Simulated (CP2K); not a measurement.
**C3H3BN2 (SMILES CB(C#N)C#N) at GFN2-xTB**

Aim: the energy change on altering one bond length of C3H3BN2 at GFN2-xTB, from 2 runs. 

Program for the calculation: CP2K 2026.2.

5 further runs of the same task are left out: 1 that didn't finish, 4 set aside as unsound or not needed.

**1. Starting point**

The species is C3H3BN2 (9 atoms), meant as a singlet with charge 0. As SMILES, `CB(C#N)C#N`. Geometry: relaxed at PBE0-D4/def2-TZVP.

Bond lengths: C1–B2 1.544 Å, B2–C3 1.532 Å, C3–N4 1.152 Å, B2–C5 1.532 Å, C5–N6 1.152 Å, C1–H7 1.102 Å, C1–H8 1.090 Å, C1–H9 1.090 Å. Some angles: C1–B2–C3 121.5°, C1–B2–C5 121.5°, C3–B2–C5 116.9°, B2–C3–N4 178.2°, B2–C5–N6 178.3°, B2–C1–H7 105.6°, B2–C1–H8 113.4°, B2–C1–H9 113.5°, H7–C1–H8 106.3°, H7–C1–H9 106.4°.

**2. A single-point energy at GFN2-xTB**

Contents of molecule.xyz:

```xyz
9

C     -0.394000    -0.580900     0.985200
B      0.161500     0.158400    -0.251000
C      0.828000    -0.599000    -1.404100
N      1.327400    -1.198500    -2.252300
C      0.022200     1.676300    -0.406500
N     -0.094800     2.819700    -0.490600
H     -1.433900    -0.843700     0.730200
H      0.116700    -1.521300     1.194100
H     -0.444700     0.042800     1.878000
```

Contents of calc.inp:

```
&GLOBAL
  PROJECT calc
  RUN_TYPE ENERGY
  PRINT_LEVEL MEDIUM
&END GLOBAL

&FORCE_EVAL
  METHOD QS
  &DFT
    CHARGE 0
    MULTIPLICITY 1
    ! Quickstep
    &QS
      METHOD XTB
      EPS_DEFAULT 1.0E-10
      &XTB
        GFN_TYPE TBLITE
        &TBLITE
          METHOD GFN2
        &END TBLITE
        CHECK_ATOMIC_CHARGES F
      &END XTB
    &END QS
    &POISSON
      PERIODIC NONE
      POISSON_SOLVER ANALYTIC
    &END POISSON
    ! SCF settings
    &SCF
      SCF_GUESS ATOMIC
      EPS_SCF 1.0E-07
      MAX_SCF 150
      ADDED_MOS 8
      &DIAGONALIZATION
        ALGORITHM STANDARD
      &END DIAGONALIZATION
      &MIXING
        METHOD DIRECT_P_MIXING
        ALPHA 0.4
      &END MIXING
      &SMEAR ON
        METHOD FERMI_DIRAC
        ELECTRONIC_TEMPERATURE [K] 300
      &END SMEAR
    &END SCF
    &PRINT
      &MOMENTS
        PERIODIC F
        REFERENCE COM
        MAX_MOMENT 1
      &END MOMENTS
      &MO ON
        ENERGIES T
        OCCUPATION_NUMBERS T
        NDIGITS 6
        &EACH
          QS_SCF 0
        &END EACH
        ADD_LAST NUMERIC
      &END MO
      &HIRSHFELD OFF
      &END HIRSHFELD
    &END PRINT
  &END DFT
  &SUBSYS
    ! box in angstrom
    &CELL
      ABC [angstrom] 10.8 12.3 12.1
      PERIODIC NONE
    &END CELL
    &TOPOLOGY
      COORD_FILE_NAME molecule.xyz
      COORD_FILE_FORMAT XYZ
      &CENTER_COORDINATES
      &END CENTER_COORDINATES
    &END TOPOLOGY
  &END SUBSYS
&END FORCE_EVAL
```

The run is started by

```console
OMP_NUM_THREADS=1 cp2k.psmp -i calc.inp -o calc.out
```

The log of the run:

```text
CP2K| version string:                                       CP2K version 2026.2
[...]
 GLOBAL| Method name                                                        CP2K
[...]
 GLOBAL| Run type                                                         ENERGY
[...]
                             - Atoms:                                          9
[...]
                             - Spherical basis functions:                     27
[...]
 Number of electrons:                                                         28
[...]
  *** SCF run converged in    19 steps ***
[...]
  Fermi energy:                                                -0.37196668755150
[...]
 TB_DIPOLE| Moment [Debye]         -1.04745581      -1.28961133       2.09152651
 TB_DIPOLE| Derivative [a.u.]       0.00000000       0.00000000       0.00000000
[...]
 ENERGY| Total FORCE_EVAL ( QS ) energy [hartree]            -14.918448167048700
[...]
```

Wall time 0.24 s (1 thread of Arm Neoverse V2, shared host).

**3. The distorted shape at the same level**

Contents of molecule.xyz:

```xyz
9

C     -0.649357    -0.110688     0.880747
B     -0.093857     0.628612    -0.355453
C      0.572643    -0.128788    -1.508553
N      1.072043    -0.728288    -2.356753
C     -0.233157     2.146512    -0.510953
N     -0.350157     3.289912    -0.595053
H     -1.689257    -0.373488     0.625747
H      0.116700    -1.521300     1.194100
H     -0.700057     0.513012     1.773547
```

Contents of qs.inp:

```
&FORCE_EVAL
    METHOD Quickstep
    &DFT
        &QS
            METHOD XTB
            EPS_DEFAULT 1.0E-10
            &XTB
                GFN_TYPE TBLITE
                &TBLITE
                    METHOD GFN2
                &END TBLITE
                CHECK_ATOMIC_CHARGES F
            &END XTB
        &END QS
        &POISSON
            PERIODIC NONE
            POISSON_SOLVER ANALYTIC
        &END POISSON
        &SCF
            SCF_GUESS ATOMIC
            EPS_SCF 1.0E-07
            MAX_SCF 150
            ADDED_MOS 8
            &DIAGONALIZATION
                ALGORITHM STANDARD
            &END DIAGONALIZATION
            &MIXING
                METHOD DIRECT_P_MIXING
                ALPHA 0.4
            &END MIXING
            &SMEAR ON
                METHOD FERMI_DIRAC
                ELECTRONIC_TEMPERATURE [K] 300
            &END SMEAR
        &END SCF
        &PRINT
            &MOMENTS
                PERIODIC F
                REFERENCE COM
                MAX_MOMENT 1
            &END MOMENTS
            &MO ON
                ENERGIES T
                OCCUPATION_NUMBERS T
                NDIGITS 6
                &EACH
                    QS_SCF 0
                &END EACH
                ADD_LAST NUMERIC
            &END MO
            &HIRSHFELD OFF
            &END HIRSHFELD
        &END PRINT
    &END DFT
    &SUBSYS
        &CELL
            ABC 10.8 12.8 12.1
            PERIODIC NONE
        &END CELL
        &TOPOLOGY
            COORD_FILE_NAME molecule.xyz
            COORD_FILE_FORMAT XYZ
            &CENTER_COORDINATES
            &END CENTER_COORDINATES
        &END TOPOLOGY
    &END SUBSYS
&END FORCE_EVAL

&GLOBAL
    PROJECT qs
    RUN_TYPE ENERGY
    PRINT_LEVEL MEDIUM
&END GLOBAL
```

The run is started by

```console
OMP_NUM_THREADS=1 cp2k.psmp -i qs.inp > qs.out 2>&1
```

The log of the run:

```text
CP2K| version string:                                       CP2K version 2026.2
[...]
 GLOBAL| Method name                                                        CP2K
[...]
 GLOBAL| Run type                                                         ENERGY
[...]
                             - Atoms:                                          9
[...]
                             - Spherical basis functions:                     27
[...]
 Number of electrons:                                                         28
[...]
  *** SCF run converged in    21 steps ***
[...]
  Fermi energy:                                                -0.37491899914428
[...]
 TB_DIPOLE| Moment [Debye]         -1.18513830      -0.87061913       1.91829138
 TB_DIPOLE| Derivative [a.u.]       0.00000000       0.00000000       0.00000000
[...]
 ENERGY| Total FORCE_EVAL ( QS ) energy [hartree]            -14.848842514373782
[...]
```

Run time: 0.24 s. Hardware: 1 thread of Arm Neoverse V2, shared host.

**4. What came out**

Level: GFN2-xTB.

```
                                                         quantity          value
                                        first shape: total energy   -14.91845 Eh
           first shape: dipole moment (from atomic charges alone)         2.67 D
                                         first shape: HOMO energy      -11.63 eV
                                         first shape: LUMO energy       -9.23 eV
                                       first shape: HOMO–LUMO gap        2.40 eV
                                   first shape: dispersion energy  -12.04 kJ/mol
                                    distorted shape: total energy   -14.84884 Eh
       distorted shape: dipole moment (from atomic charges alone)         2.42 D
                                     distorted shape: HOMO energy      -11.64 eV
                                     distorted shape: LUMO energy       -9.31 eV
                                   distorted shape: HOMO–LUMO gap        2.34 eV
                               distorted shape: dispersion energy  -13.41 kJ/mol
energy change with the C1–H8 bond stretched from 1.090 to 1.635 Å       1.894 eV
```

With the C1–H8 bond stretched from 1.090 to 1.635 Å the energy rises by 1.89 eV (44 kcal/mol). The first shape isn't relaxed at this level, so the change isn't measured from a minimum. The dipole (first shape) comes from point charges on the atoms alone, without atomic dipoles, so it is partial. The dipole (distorted shape) comes from point charges on the atoms alone, without atomic dipoles, so it is partial.
